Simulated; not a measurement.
# BLYP/6-31G(d) (spherical functions) run of C5H10 (1-pentene)

Aim: the electronic atomisation energy of C5H10 (1-pentene) at BLYP/6-31G* (spherical functions), from 3 runs. 

The results are computed with an electronic-structure code.

**1. The molecule**

C5H10: 15 atoms, total charge 0, spin state singlet. As SMILES, `C=CCCC`. The coordinates come from a PBE0-D4/def2-TZVP relaxation.

Bond lengths: C1–C2 1.326 Å, C2–C3 1.492 Å, C3–C4 1.529 Å, C4–C5 1.519 Å, C1–H6 1.084 Å, C1–H7 1.086 Å, C2–H8 1.090 Å, C3–H9 1.097 Å, C3–H10 1.095 Å, C4–H11 1.095 Å, C4–H12 1.096 Å, C5–H13 1.094 Å, C5–H14 1.092 Å, C5–H15 1.092 Å. Some angles: C1–C2–C3 125.5°, C2–C3–C4 113.0°, C3–C4–C5 113.2°, C1–C2–H8 118.8°, C3–C2–H8 115.7°, C2–C1–H6 121.7°, C2–C1–H7 121.3°, C2–C3–H9 108.9°, C2–C3–H10 109.6°, C4–C3–H9 108.6°.

**2. A single-point energy at BLYP/6-31G(d) (spherical functions)**

Contents of run.yaml:

```yaml
crystal:
  periodic: [false, false, false]
  atoms:
    - symbol: C
      position_ang: [-0.465800, 1.494900, 1.641300]
    - symbol: C
      position_ang: [-0.106700, 0.249500, 1.363600]
    - symbol: C
      position_ang: [0.933300, -0.151100, 0.371600]
    - symbol: C
      position_ang: [0.382800, -1.036500, -0.747200]
    - symbol: C
      position_ang: [-0.616700, -0.321100, -1.638900]
    - symbol: H
      position_ang: [-1.232300, 1.716600, 2.374900]
    - symbol: H
      position_ang: [0.000400, 2.340800, 1.144800]
    - symbol: H
      position_ang: [-0.605200, -0.569000, 1.882700]
    - symbol: H
      position_ang: [1.728400, -0.698400, 0.892300]
    - symbol: H
      position_ang: [1.394800, 0.744600, -0.058300]
    - symbol: H
      position_ang: [1.219900, -1.402800, -1.349900]
    - symbol: H
      position_ang: [-0.084500, -1.923400, -0.303900]
    - symbol: H
      position_ang: [-0.157700, 0.545800, -2.123100]
    - symbol: H
      position_ang: [-1.472200, 0.041100, -1.064100]
    - symbol: H
      position_ang: [-0.992400, -0.981000, -2.424100]
basis:
  gaussian: {orbitals: 6-31G_st_-spherical.json}
total_charge: 0
hamiltonian: {xc: {name: BLYP}}
accuracy: high
output: {orbitals: {seedname: orbitals}}
```

The basis set 6-31G* is read from a file made from the Basis Set Exchange's data (not shown).

Launch:

```sh
$ dft run run.yaml --threads 1 --pin off --max-ram 3480MiB --events-out events.jsonl --progress --plain --runs-dir runs
```

What it wrote:

```text
Warning: RAYON_NUM_THREADS=1 ignored (pool sized by the plan → 1); use --threads N
Functional definition: BLYP
  name "BLYP"
  parameter beta = 0.0042
  parameter a = 0.04918
  parameter b = 0.132
  parameter c = 0.2533
  parameter d = 0.349
  exchange = b88_x(beta = beta)
  correlation = lyp_c(a = a, b = b, c = c, d = d)
2332 factors; integrals over basis functions are off by at most 3.2e-9 eV
mean field evaluation 1: about -5330.9105 eV, gradient 7.1e1 eV
mean field evaluation 2: about -5316.3624 eV, gradient 1.0e2 eV
mean field evaluation 4: about -5343.9153 eV, gradient 9.8e0 eV
mean field evaluation 8: about -5344.1413 eV, gradient 1.4e-1 eV
mean field evaluation 16: about -5344.1414 eV, gradient 1.3e-5 eV
mean field -5344.14137514 eV, -196.3935731471 hartree, gradient 5.5e-8 eV, S^2 0.000000; 0 other end points of the search recorded, 0 dependent functions left out
reference -5344.14143013 eV, -196.3935751680 hartree; 20, 20 occupied and 70, 70 virtual orbitals, 2332 factors
Total energy: -5344.14143013 eV, -196.3935751680 hartree
```

Run time: 8.4 s. Hardware: 1 thread of Arm Neoverse V2, shared host; peak memory 0.27 GiB.

**3. The C atom, same level**

Contents of job.yaml:

```yaml
crystal:
  periodic: [false, false, false]
  atoms:
    - {symbol: C, position_ang: [0.000000, 0.000000, 0.000000]}
basis:
  gaussian: {orbitals: 6-31G_st_-spherical.json}
magnetization: {spin_polarized: true, initial_magnetization: 2}
hamiltonian: {xc: {name: BLYP}}
accuracy: high
```

The basis set 6-31G* is read from a file made from the Basis Set Exchange's data (not shown).

Run the same way, it converges to -37.82999 Eh (log not shown).

**4. The H atom at the same level**

Contents of molecule.yaml:

```yaml
crystal:
  periodic: [false, false, false]
  atoms:
    - {symbol: H, position_ang: [0.000000, 0.000000, 0.000000]}
basis:
  gaussian:
    orbitals: "6-31G*"
magnetization:
  spin_polarized: true
  initial_magnetization: 1
hamiltonian:
  xc: {name: BLYP}
accuracy: high
```

Run the same way, it converges to -0.49545 Eh (log not shown).

**5. Outcome**

Level: BLYP/6-31G* (spherical functions).

| quantity | value |
| --- | --- |
| molecule: total energy | -196.39358 Eh |
| molecule: HOMO energy | -5.68 eV |
| molecule: LUMO energy | 0.07 eV |
| molecule: HOMO–LUMO gap | 5.75 eV |
| C atom: total energy | -37.82999 Eh |
| C atom: ⟨S²⟩ | 2.002 |
| H atom: total energy | -0.49545 Eh |
| H atom: ⟨S²⟩ | 0.750 |
| electronic atomisation energy | 62.291 eV |

In words: Taking the molecule apart into free atoms costs 62.29 eV (6010 kJ/mol), before zero-point energy and without spin-orbit coupling.
